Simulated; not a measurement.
# Mn3N: a trial structure relaxed, part 2 of 2

Aim: relax Mn3N from this start, Li3N type (P6/mmm, No. 191), and see where it ends.

DFT PBE, scalar-relativistic, plane waves, PAW. Earlier steps stand in the parts before.

**4. Relaxing cell and atoms**

input.yaml reads:

```yaml
crystal:
  lattice:
    - [3.705053694, 0.0, 0.0]
    - [-1.852526847, 3.2086706214, 0.0]
    - [0.0, 0.0, 3.7728196053]
  atoms:
    - { symbol: Mn, position: [0.0, 0.0, 0.5], spin: 2.79 }
    - { symbol: Mn, position: [0.3333333333, 0.6666666667, 0.0], spin: -0.54 }
    - { symbol: Mn, position: [0.6666666667, 0.3333333333, 0.0], spin: -0.54 }
    - { symbol: "N", position: [0.0, 0.0, 0.0] }
basis:
  ecutwfc: 420
kpoints:
  mp_grid: { grid: [12, 12, 12] }
hamiltonian:
  xc: pbe
scf:
  occupations: { method: gaussian, width: 0.1 }
output:
  forces: true
  stress: true
  eigenvalues: true
  populations: true
magnetization:
  spin_polarized: true
relax:
  adjacent_minimum: "off"
  f_tol: 0.01
  max_steps: 80
  cell: { stress_tol: 0.05 }
```

Run with:

```bash
> dft run input.yaml --threads 1 --pin off --max-ram 2560MiB --backend cpu --events-out ev --progress --plain --runs-dir out
```

Output:

```text
Warning: RAYON_NUM_THREADS=1 ignored (pool sized by the plan → 1); use --threads N
Engine: dft, aarch64-unknown-linux-gnu
Pseudopotentials: kind: paw
Pseudopotential: Mn, paw, valence charge 15, recommended cutoff 420 eV (normal), Mn.paw
Pseudopotential: N, paw, valence charge 5, recommended cutoff 420 eV (normal), N.paw
Functional definition: PBE
  parameter kappa = 0.804
  parameter beta = 0.06672455060314922
  exchange = pbe_x(kappa = kappa, mu = beta*pi^2/3)
  correlation = pbe_c(beta = beta)
Crystal: 4 atoms, lattice volume = 44.852 Å³
Basis set: ecut = 420 eV, 889 PW (Γ), exchange–correlation on 50×50×54 points (8 copies of the dense FFT grid, shifted against one another)
Bands: 33, of which v1, the nominal top of the filled ones, is band 25 counted from 1 (24 counted from 0)
Symmetry: 24 space group operations
Space group: P6/mmm (ITA 191), of the structure as read, at distance tolerance 3.6e-5 Å
Magnetic group: BNS 191.233 (UNI 1463), of the structure as read, at distance tolerance 3.6e-5 Å
k-points: 133 of 1728
Non-local potential: Mn, projectors of the file, l = 0: 3, l = 1: 2, l = 2: 3, l = 3: 1
Non-local potential: N, projectors of the file, l = 0: 2, l = 1: 2, l = 2: 1
PAW form: soft (Blöchl's): semilocal exchange-correlation on the pseudo side does not see the compensation charge
PAW one-centre angular grid: Mn, 590 points (default); XC on 64 Gauss nodes
PAW one-centre angular grid: N, 110 points (default); XC on 64 Gauss nodes
Initial density: superposition of atomic densities (chi_scale 0.1, normalization cell, long waves kept (reshape's long-wave potential 0.00 eV rms))
Starting moments: Σ|m| = 3.87 μB on 3 of 4 sites
Initial wavefunctions: pseudopotential atomic-orbital guess
Functional: x = pbe(κ = 0.804, μ = 0.2195149727645171), c = pbe(β = 0.06672455060314922)
iter 1 solved again at ethr=1.56e-3 eV; its pass at ethr=3.10e-3 eV (dr2=7.79e-1 eV) is discarded
SCF iter   1: F=—  HF=-12073.306553 eV  |F-HF|=—  |Δ(HF+E_count)|=         —  Δρ=3.67e-2 (↑3.67e-2 ↓2.82e-2)  dr2=7.86e-1  dr2_m=2.14e-1  M=1.685 μB ∫|m|=3.937 μB  β_m=0.30  ethr=1.56e-3  ⟨swp⟩=1.0  Hψ=38477  notcnv=0
Mixer restart at iter 1: flushing history
preconditioner: auto → Kerker (q_TF=auto, 2.778 Å⁻¹)  [metal: Δε(μ)=0.003 eV  Ē_g=6.331 eV  σ=0.100 eV  W_gap=0.02  n_scr=20 (ndim 8)  ℏωp=28.3 eV  f_vac=0.000  D(μ)=3.36/eV (n_scr^D=28)]
spin=Collinear: Kerker preconditioning applied to the charge; magnetization (m = ρ↑ − ρ↓) channel mixes plain (no charge-response kernel on spin).
SCF iter   2: F=—  HF=-12075.575325 eV  |F-HF|=—  |Δ(HF+E_count)|=    2.27e0  Δρ=2.94e-2 (↑2.94e-2 ↓2.43e-2)  dr2=7.43e-1  dr2_m=1.32e-1  M=1.673 μB ∫|m|=4.011 μB  β_m=0.65  ethr=1.56e-3  ⟨swp⟩=2.0  Hψ=10701  notcnv=0
SCF iter   3: F=—  HF=-12079.105661 eV  |F-HF|=—  |Δ(HF+E_count)|=    3.53e0  Δρ=1.02e-2 (↑1.02e-2 ↓9.95e-3)  dr2=2.06e-1  dr2_m=1.47e-2  M=1.677 μB ∫|m|=4.216 μB  β_m=0.79  ethr=1.49e-3  ⟨swp⟩=3.3  Hψ=18167  notcnv=0  defer=115
SCF iter   4: F=—  HF=-12079.118964 eV  |F-HF|=—  |Δ(HF+E_count)|=         —  Δρ=1.37e-2 (↑1.11e-2 ↓1.37e-2)  dr2=7.97e-2  dr2_m=5.40e-2  M=1.595 μB ∫|m|=4.609 μB  β_m=0.79  ethr=4.12e-4  ⟨swp⟩=2.1  Hψ=14704  notcnv=0  defer=326
Mixer restart at iter 4: flushing history
SCF iter   5: F=—  HF=-12079.105693 eV  |F-HF|=—  |Δ(HF+E_count)|=   1.33e-2  Δρ=7.13e-3 (↑7.13e-3 ↓6.83e-3)  dr2=5.62e-2  dr2_m=1.64e-4  M=1.606 μB ∫|m|=4.554 μB  β_m=0.75  ethr=1.59e-4  ⟨swp⟩=2.6  Hψ=16137  notcnv=0  defer=331
SCF iter   6: F=—  HF=-12079.111451 eV  |F-HF|=—  |Δ(HF+E_count)|=   5.76e-3  Δρ=3.72e-3 (↑1.43e-3 ↓3.72e-3)  dr2=8.15e-3  dr2_m=1.79e-3  M=1.570 μB ∫|m|=4.598 μB  β_m=0.71  ethr=1.12e-4  ⟨swp⟩=2.1  Hψ=16674  notcnv=0  defer=330
SCF iter   7: F=—  HF=-12079.109042 eV  |F-HF|=—  |Δ(HF+E_count)|=   2.41e-3  Δρ=1.27e-3 (↑1.27e-3 ↓1.00e-3)  dr2=2.39e-3  dr2_m=8.40e-5  M=1.576 μB ∫|m|=4.579 μB  β_m=0.84  ethr=1.63e-5  ⟨swp⟩=2.2  Hψ=13083  notcnv=0  defer=332
SCF iter   8: F=—  HF=-12079.109757 eV  |F-HF|=—  |Δ(HF+E_count)|=   7.15e-4  Δρ=1.89e-3 (↑1.89e-3 ↓5.34e-4)  dr2=1.43e-3  dr2_m=2.76e-4  M=1.567 μB ∫|m|=4.566 μB  β_m=0.68  ethr=4.78e-6  ⟨swp⟩=2.0  Hψ=16616  notcnv=0  defer=335
SCF iter   9: F=—  HF=-12079.109309 eV  |F-HF|=—  |Δ(HF+E_count)|=   4.47e-4  Δρ=5.15e-4 (↑5.15e-4 ↓3.21e-4)  dr2=1.90e-4  dr2_m=1.60e-5  M=1.567 μB ∫|m|=4.568 μB  β_m=0.84  ethr=2.87e-6  ⟨swp⟩=2.0  Hψ=13451  notcnv=0  defer=328
SCF iter  10: F=—  HF=-12079.109321 eV  |F-HF|=—  |Δ(HF+E_count)|=   1.12e-5  Δρ=2.70e-4 (↑1.69e-4 ↓2.70e-4)  dr2=8.98e-5  dr2_m=2.60e-6  M=1.567 μB ∫|m|=4.571 μB  β_m=0.89  ethr=3.80e-7  ⟨swp⟩=1.8  Hψ=10602  notcnv=0  defer=328
SCF iter  11: F=—  HF=-12079.109394 eV  |F-HF|=—  |Δ(HF+E_count)|=   7.35e-5  Δρ=5.29e-5 (↑5.29e-5 ↓4.05e-5)  dr2=1.46e-6  dr2_m=5.09e-7  M=1.568 μB ∫|m|=4.570 μB  β_m=0.93  ethr=1.80e-7  ⟨swp⟩=2.1  Hψ=11653  notcnv=0  defer=328
SCF iter  12: F=—  HF=-12079.109394 eV  |F-HF|=—  |Δ(HF+E_count)|=   1.93e-7  Δρ=2.14e-5 (↑2.14e-5 ↓1.77e-5)  dr2=4.71e-7  dr2_m=2.52e-8  M=1.568 μB ∫|m|=4.570 μB  β_m=0.96  ethr=2.92e-9  ⟨swp⟩=2.0  Hψ=15177  notcnv=0  defer=328
SCF iter  13: F=—  HF=-12079.109394 eV  |F-HF|=—  |Δ(HF+E_count)|=   3.60e-9  Δρ=9.46e-6 (↑3.28e-6 ↓9.46e-6)  dr2=3.86e-8  dr2_m=9.82e-9  M=1.568 μB ∫|m|=4.570 μB  β_m=0.98  ethr=9.41e-10  ⟨swp⟩=2.0  Hψ=11044  notcnv=0  defer=328
SCF iter  14: F=-12079.109394 eV  HF=-12079.109394 eV  |F-HF|=1.91e-8  |Δ(HF+E_count)|=   6.38e-9  Δρ=4.17e-6 (↑4.01e-6 ↓4.17e-6)  dr2=2.13e-8  dr2_m=3.12e-10  M=1.568 μB ∫|m|=4.570 μB  ethr=7.72e-11  ⟨swp⟩=6.4  Hψ=32632  notcnv=0
SCF 1 converged in 14 iterations: F = -12079.109394 eV  dr2 = 2.13e-8
relax step   1: F+E_penalty+E_count = -12079.10939380 eV  Δ(F+E_penalty+E_count) = +0.000e0 eV  max|allowed force component| = 1.573e-16 eV/Å  Δτ_max = 0.0000 Å  P = +0.019 GPa  Ω = 44.852 Å³  (14 SCF iters, dr2 threshold 1.00e-7 eV, accepted)
[... 16 lines left out ...]
relax step   2: F+E_penalty+E_count = -12079.11029751 eV  Δ(F+E_penalty+E_count) = -9.037e-4 eV  max|allowed force component| = 3.469e-16 eV/Å  Δτ_max = 0.0000 Å  P = -0.015 GPa  Ω = 44.843 Å³  energy of the carried Pulay correction = +2.738e-5 eV  (9 SCF iters, dr2 threshold 4.00e-7 eV, accepted)
[... 14 lines left out ...]
relax step   3: F+E_penalty+E_count = -12079.11110067 eV  Δ(F+E_penalty+E_count) = -8.032e-4 eV  max|allowed force component| = 3.469e-16 eV/Å  Δτ_max = 0.0000 Å  P = +0.036 GPa  Ω = 44.796 Å³  energy of the carried Pulay correction = +1.230e-4 eV  (10 SCF iters, dr2 threshold 4.00e-7 eV, accepted)
[... 12 lines left out ...]
relax step   4: F+E_penalty+E_count = -12079.11108422 eV  Δ(F+E_penalty+E_count) = +1.645e-5 eV  max|allowed force component| = 4.071e-16 eV/Å  Δτ_max = 0.0000 Å  P = -0.009 GPa  Ω = 44.808 Å³  energy of the carried Pulay correction = +1.052e-4 eV  (8 SCF iters, dr2 threshold 6.91e-9 eV, accepted)
[... 11 lines left out ...]
relax step   5: F+E_penalty+E_count = -12079.11098433 eV  Δ(F+E_penalty+E_count) = +9.989e-5 eV  max|allowed force component| = 4.025e-16 eV/Å  Δτ_max = 0.0000 Å  P = -0.013 GPa  Ω = 44.808 Å³  stress off target by 2.55e-2 GPa  SCF on the basis re-selected at this cell (its energy is not comparable with the rows above)  (8 SCF iters)
basis re-selected at this cell: Δ(F+E_penalty+E_count) = +9.989e-5 eV, ΔP = -0.005 GPa vs the last step (what re-selecting the basis moved, of the pressure what is left beyond the Pulay correction that the steps carried, after the strain that the cell walked since its last selection, with what the two solves' SCF thresholds leave and, on support functions, any second-order correction that the steps lacked; it is no measure of the basis error at this ecutwfc). This SCF's stress stands 2.55e-2 GPa from its target on what of the cell is left free (relax.cell.stress_tol is 5.00e-2 GPa) and its largest allowed force component is 4.02e-16 eV/Å (relax.f_tol is 1.00e-2 eV/Å): within both
SCF converged after 8 iterations
Magnetization: 1.5333 μB (25.7667 up, 24.2333 down)
Absolute magnetization: 4.5493 μB (∫|ρ↑−ρ↓|, with the PAW one-centre terms)
Spin contamination: 1.2890 ħ² per cell (⟨S²⟩ above its minimum at these occupations)
Per-site moments (μB) at R_I (Å): [(2.4924248210679876, 0.7740802759541251), (-0.6071439295132076, 0.8842594319660073), (-0.6071439295132078, 0.8842594319660073), (-0.035204485541200786, 0.7740802759541251)]
Free energy (F): -12079.110984 eV
Harris-Foulkes:  -12079.110984 eV  (|F-HF|=2.55e-11)
Internal energy: -12079.095935 eV  (E = F + TS)
E sigma→0 (E₀):  -12079.103460 eV
Entropy (-TS):   -0.015049 eV (-3.762 meV/atom)
Fermi energy:    16.498925 eV
--- Per-component energies (eV) ---
  E_band       = -633.551398
  E_kinetic    = 1056.840168
  E_local      = -6081.985297  (includes V_loc(G=0)·N_el)
  E_nonlocal   = 772.647671
  E_hartree    = 2527.104126
  E_xc         = -402.741104
  E_vxc        = -515.303676  (∫ρ·V_xc dr)
  E_paw        = -4029.848153  (= ΣΔE_a)
  E_vpaw       = -919.958208  (= ΣTr[D̂ρ^β])
  E_aug_tail   = 0.000067  (compensation charges beyond the density's cutoff)
  E_ewald      = -5921.113415
  E_smearing   = -0.015049  (= −TS)
  E_closure    = -0.000000  (closes the sum)
  Σ components = -12079.110984   (vs F -12079.110984, Δ=0.00e0)
--- Forces (eV/Å), atoms counted from 1 ---
  atom   1  Mn    -0.00000000     0.00000000     0.00000000
  atom   2  Mn     0.00000000     0.00000000     0.00000000
  atom   3  Mn    -0.00000000    -0.00000000    -0.00000000
  atom   4  N      0.00000000     0.00000000     0.00000000
  max |Σ_I F_I| component: 7.40e-17 eV/Å
--- Stress (GPa, compression-positive) ---
       -0.007044      -0.000000      -0.000000
        0.000000      -0.007044       0.000000
       -0.000000       0.000000      -0.025465
  P = ⅓ Tr σ = -0.0132 GPa (-0.132 kbar)
--- Band table (eV; the first three rows and the last of 266) ---
  k-point 0 ↑: bands = ["-64.5740", "-62.7750", "-62.3907", "-33.3548", "-33.3274", "-33.3274", "-32.0251", "-32.0251", "-31.2744", "-31.0706", "-31.0706", "-31.0069", "-0.7993", "9.7468", "9.7468", "10.9836", "11.7022", "13.6660", "13.6660", "13.8252", "13.8252", "14.7394", "14.7394", "14.9597", "15.2779", "15.2779", "17.1138", "17.5007", "17.5007", "18.0223", "19.6312", "19.6312", "22.9653"]
[... 3 lines left out ...]
--- Relaxed structure (4 steps of the walk, 4 accepted, 1 SCFs on fresh bases) ---
  F+E_penalty+E_count = -12079.11098433 eV   max|allowed force component| = 4.025e-16 eV/Å   (the final SCF, on the basis selected at the relaxed cell)
  cell:  # Å, volume = 44.8080 Å³
    - [3.7129266987566543, -6.443461637394163e-34, 5.857692397631057e-34]
    - [-1.8564633493783271, 3.215488843512755, -2.312849933055821e-34]
    - [5.964830349247465e-34, 8.095126902550132e-35, 3.753116489474546]
  atoms:
    - { symbol: Mn, position: [3.9936908281486057e-35, 5.158198647508335e-35, 0.49999999999999994] }
    - { symbol: Mn, position: [0.33333333333333326, 0.6666666666666666, -7.82726717114583e-36] }
    - { symbol: Mn, position: [0.6666666666666667, 0.33333333333333326, 4.428371852595509e-35] }
    - { symbol: N, position: [8.275935795239562e-35, 7.815452496224752e-36, -1.278537155806308e-35] }
--- Löwdin populations: 4 sites ---
  site symbol       q [e]    m [muB]
     0     Mn     14.4561     3.0423
     1     Mn     14.6212    -0.7363
     2     Mn     14.6212    -0.7363
     3      N      5.8360    -0.0334
  spilling = 0.009310 (of n_electrons = 50.000000)
```

Run time: 2.9 min. Hardware: 1 thread of Arm Neoverse V1, shared host; peak memory 0.57 GiB.

The steps of the relaxation:

| step | E - E(step 1) (eV/cell) | largest force component (eV/Å) | pressure (GPa) | volume (Å³) |
| --- | --- | --- | --- | --- |
| 1 | 0.0000 | 0.0000 | 0.02 | 44.85 |
| 2 | -0.0009 | 0.0000 | -0.01 | 44.84 |
| 3 | -0.0017 | 0.0000 | 0.04 | 44.80 |
| 4 | -0.0017 | 0.0000 | -0.01 | 44.81 |
| 5 | -0.0016 | 0.0000 | -0.01 | 44.81 |

Step 1 is the start. Step 5 repeats the geometry before it on a plane-wave basis chosen anew for that cell, so its energy need not be comparable with the rows above.

|  | before | after | change |
| --- | --- | --- | --- |
| a (Å) | 3.705 | 3.713 | +0.2 % |
| b (Å) | 3.705 | 3.713 | +0.2 % |
| c (Å) | 3.773 | 3.753 | -0.5 % |
| volume (Å³/atom) | 11.21 | 11.20 | -0.1 % |
| shortest distance (Å) | 1.886 | 1.877 | -0.5 % |
| space group (0.01 Å) | P6/mmm | P6/mmm | same |

Forces and stress were held to the start's 24 operations: a distortion of lower symmetry was not tested.

By site:

```csv
atom,moment in the atom's sphere (μB),Löwdin electrons
Mn1,2.49,14.46
Mn2,-0.61,14.62
Mn3,-0.61,14.62
N4,-0.04,5.84
```

The Löwdin counts miss 0.47 of the 50 electrons, which the atomic orbitals do not span, so they are no charges.

**5. Results**

The summary covers parts 1 to 2. Changes of volume or cell count from the first structure of part 1.

Formation energies count from the elements, computed with the same settings in runs not shown here.

| quantity | value |
| --- | --- |
| cell | a = 3.713 Å, b = 3.713 Å, c = 3.753 Å, α = 90.00°, β = 90.00°, γ = 120.00° |
| space group | P6/mmm (No. 191) |
| volume | 11.20 Å³/atom |
| gap on the mesh | none (metal) |
| formation energy from the elements | +0.372 eV/atom |
| largest moment | 2.49 μB |

What this shows: The space group stayed P6/mmm, and from the first guess the volume went from 12.07 to 11.20 Å³/atom. The formation energy of +0.37 eV/atom is positive, so the elements lie lower than this structure; another structure of the compound can lie lower.
